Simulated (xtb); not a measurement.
# CH3AlO2 (SMILES O=C[O][AlH2]) at GFN2-xTB

What is the vertical ionisation energy of CH3AlO2 at GFN2-xTB? 

The results are computed with xtb 6.7.1 later snapshot.

**1. The molecule**

CH3AlO2 has 7 atoms, charge 0, and is taken as a singlet. SMILES: `O=C[O][AlH2]`. Geometry: a GFN2-xTB relaxation, a rough one for these elements and not checked as a minimum. This is one conformer, not always the lowest.

Bond lengths: O1–C2 1.188 Å, C2–O3 1.329 Å, O3–Al4 1.672 Å, C2–H5 1.106 Å, Al4–H6 1.528 Å, Al4–H7 1.529 Å. Angles: O1–C2–O3 124.8°, C2–O3–Al4 173.9°, O1–C2–H5 123.5°, O3–C2–H5 111.7°, O3–Al4–H6 115.0°, O3–Al4–H7 121.2°, H6–Al4–H7 123.8°.

**2. Energy and one-electron properties at GFN2-xTB**

xtb.inp reads:

```
$chrg 0
$spin 0
$cube
   step=0.35
$write
   density=true
$end
```

struc.tmol reads:

```
$coord
      1.487894761485     -4.197875407766      0.554918076496  o
      1.840253094683     -2.012917370690      0.927024047696  c
      0.315489776506     -0.166390385273      0.169243871721  o
     -1.800738921417      1.916295673938     -0.912397567492  al
      3.499168070447     -1.270746332505      1.959816066588  h
     -1.192020342153      4.680624843563     -0.342361681998  h
     -4.150046439552      1.051008978733     -2.356223915751  h
$end
```

Run with:

```bash
$ xtb struc.tmol --sp --input xtb.inp | tee run.log
```

The program printed:

```text
* xtb version 6.7.1
[...]
          :  # basis functions                  25          :
[...]
          :  # electrons                        22          :
[...]
          :  Hamiltonian                  GFN2-xTB          :
[...]
          :  net charge                          0          :
          :  unpaired electrons                  0          :
[...]
   *** convergence criteria satisfied after 12 iterations ***
[...]
         ::                     SUMMARY                     ::
         :::::::::::::::::::::::::::::::::::::::::::::::::::::
         :: total energy             -12.933633076491 Eh    ::
         :: gradient norm              0.000771613267 Eh/a0 ::
         :: HOMO-LUMO gap              4.279043138947 eV    ::
         ::.................................................::
         :: SCC energy               -13.034677484150 Eh    ::
         :: -> isotropic ES            0.062494836836 Eh    ::
         :: -> anisotropic ES          0.007315511266 Eh    ::
         :: -> anisotropic XC         -0.008758989372 Eh    ::
         :: -> dispersion             -0.002856379594 Eh    ::
         :: repulsion energy           0.101044407659 Eh    ::
         :: add. restraining           0.000000000000 Eh    ::
         :: total charge              -0.000000000000 e     ::
         :::::::::::::::::::::::::::::::::::::::::::::::::::::
[...]
        11        2.0000           -0.4262916             -11.6000 (HOMO)
        12                         -0.2690396              -7.3209 (LUMO)
[...]
     #   Z          covCN         q      C6AA      α(0)
     1   8          0.856    -0.322    20.177     6.022
     2   6          2.648     0.351    21.038     7.504
     3   8          1.589    -0.281    18.725     5.840
     4  13          2.520     0.438    93.690    19.867
     5   1          0.922     0.034     2.532     2.489
     6   1          0.885    -0.117     6.200     3.897
     7   1          0.885    -0.104     5.714     3.742
[...]
     #   Z sym  total        # sym  WBO       # sym  WBO       # sym  WBO
 ---------------------------------------------------------------------------
     1   8      2.116 --     2      1.868     3      0.146
     2   6      3.914 --     1      1.868     3      1.096     5      0.914
     3   8      2.527 --     4      1.239     2      1.096     1      0.146
     4  13      3.147 --     3      1.239     7      0.908     6      0.905
     5   1      0.999 --     2      0.914
     6   1      0.986 --     4      0.905
     7   1      0.989 --     4      0.908
 ---------------------------------------------------------------------------
[...]
molecular dipole:
                 x           y           z       tot (Debye)
 q only:       -0.022       0.832       0.051
   full:        0.060       1.005       0.111       2.575
molecular quadrupole (traceless):
[...]
          | TOTAL ENERGY              -12.933633076491 Eh   |
          | GRADIENT NORM               0.000771613267 Eh/α |
          | HOMO-LUMO GAP               4.279043138947 eV   |
           -------------------------------------------------
[...]
```

Standard error:

```text
normal termination of xtb
```

Run time: 0.38 s. Hardware: 1 thread of Arm Neoverse V2, shared host.

Atomic charges (e):

```
atom  Mulliken
  O1    -0.322
  C2    +0.351
  O3    -0.281
 Al4    +0.438
  H5    +0.034
  H6    -0.117
  H7    -0.104
```

**3. The doublet cation, same level**

.CHRG reads:

```
1
```

.UHF reads:

```
1
```

input.inp reads:

```
$cube
   step=0.4
$write
   density=true
   spin density=true
$end
```

struc.tmol is that of step 2.

Run with:

```bash
$ xtb --input input.inp --sp -- struc.tmol > out.txt
```

The program printed:

```text
* xtb version 6.7.1
[...]
          :  # basis functions                  25          :
[...]
          :  # electrons                        21          :
[...]
          :  Hamiltonian                  GFN2-xTB          :
[...]
          :  net charge                          1          :
          :  unpaired electrons                  1          :
[...]
   *** convergence criteria satisfied after 20 iterations ***
[...]
         ::                     SUMMARY                     ::
         :::::::::::::::::::::::::::::::::::::::::::::::::::::
         :: total energy             -12.392774533716 Eh    ::
         :: gradient norm              0.029840321769 Eh/a0 ::
         :: HOMO-LUMO gap              4.596082416313 eV    ::
         ::.................................................::
         :: SCC energy               -12.493818941375 Eh    ::
         :: -> isotropic ES            0.159911590073 Eh    ::
         :: -> anisotropic ES         -0.004562921762 Eh    ::
         :: -> anisotropic XC         -0.006937055545 Eh    ::
         :: -> dispersion             -0.002110346376 Eh    ::
         :: repulsion energy           0.101044407659 Eh    ::
         :: add. restraining           0.000000000000 Eh    ::
         :: total charge               1.000000000000 e     ::
         :::::::::::::::::::::::::::::::::::::::::::::::::::::
[...]
        11        1.2635           -0.6519996             -17.7418 (HOMO)
        12                         -0.4830966             -13.1457 (LUMO)
[...]
     #   Z          covCN         q      C6AA      α(0)
     1   8          0.856    -0.125    16.886     5.509
     2   6          2.648     0.355    20.983     7.494
     3   8          1.589    -0.222    17.729     5.682
     4  13          2.520     0.558    91.109    19.592
     5   1          0.922     0.180     1.206     1.717
     6   1          0.885     0.133     1.520     1.930
     7   1          0.885     0.122     1.607     1.984
[...]
     #   Z sym  total        # sym  WBO       # sym  WBO       # sym  WBO
 ---------------------------------------------------------------------------
     1   8      2.175 --     2      1.909     3      0.137
     2   6      3.869 --     1      1.909     3      1.104     5      0.813
     3   8      2.552 --     4      1.271     2      1.104     1      0.137
     4  13      2.847 --     3      1.271     7      0.736     6      0.720
     5   1      0.879 --     2      0.813
     6   1      0.809 --     4      0.720
     7   1      0.818 --     4      0.736
 ---------------------------------------------------------------------------
[...]
molecular dipole:
                 x           y           z       tot (Debye)
 q only:       -0.640       1.435      -0.266
   full:       -0.640       1.691      -0.247       4.638
molecular quadrupole (traceless):
[...]
          | TOTAL ENERGY              -12.392774533716 Eh   |
          | GRADIENT NORM               0.029840321769 Eh/α |
          | HOMO-LUMO GAP               4.596082416313 eV   |
           -------------------------------------------------
[...]
```

Standard error:

```text
normal termination of xtb
```

Wall time 0.31 s (1 thread of Arm Neoverse V2, shared host).

Atomic charges (e):

```
atom  Mulliken
  O1    -0.125
  C2    +0.355
  O3    -0.222
 Al4    +0.558
  H5    +0.180
  H6    +0.133
  H7    +0.122
```

**4. Results**

Level: GFN2-xTB.

| quantity | value |
| --- | --- |
| singlet CH3AlO2: total energy | -12.93363 Eh |
| singlet CH3AlO2: dipole moment | 2.58 D |
| singlet CH3AlO2: HOMO energy | -11.60 eV |
| singlet CH3AlO2: LUMO energy | -7.32 eV |
| singlet CH3AlO2: HOMO–LUMO gap | 4.28 eV |
| singlet CH3AlO2: dispersion energy | -7.50 kJ/mol |
| singlet CH3AlO2: mean polarisability (D4 model) | 49.4 bohr³ |
| doublet cation: total energy | -12.39277 Eh |
| doublet cation: HOMO energy (partly filled) | -17.74 eV |
| doublet cation: LUMO energy | -13.15 eV |
| doublet cation: dispersion energy | -5.54 kJ/mol |
| doublet cation: mean polarisability (D4 model) | 43.9 bohr³ |
| vertical ionisation energy (to the doublet cation) | 14.718 eV |

What this shows: Removing an electron at fixed nuclei costs 14.72 eV (339 kcal/mol). No empirical shift is applied, and without it xTB methods put this difference several eV too high. Mulliken charges (singlet CH3AlO2) run from -0.32 on O1 to +0.44 on Al4.
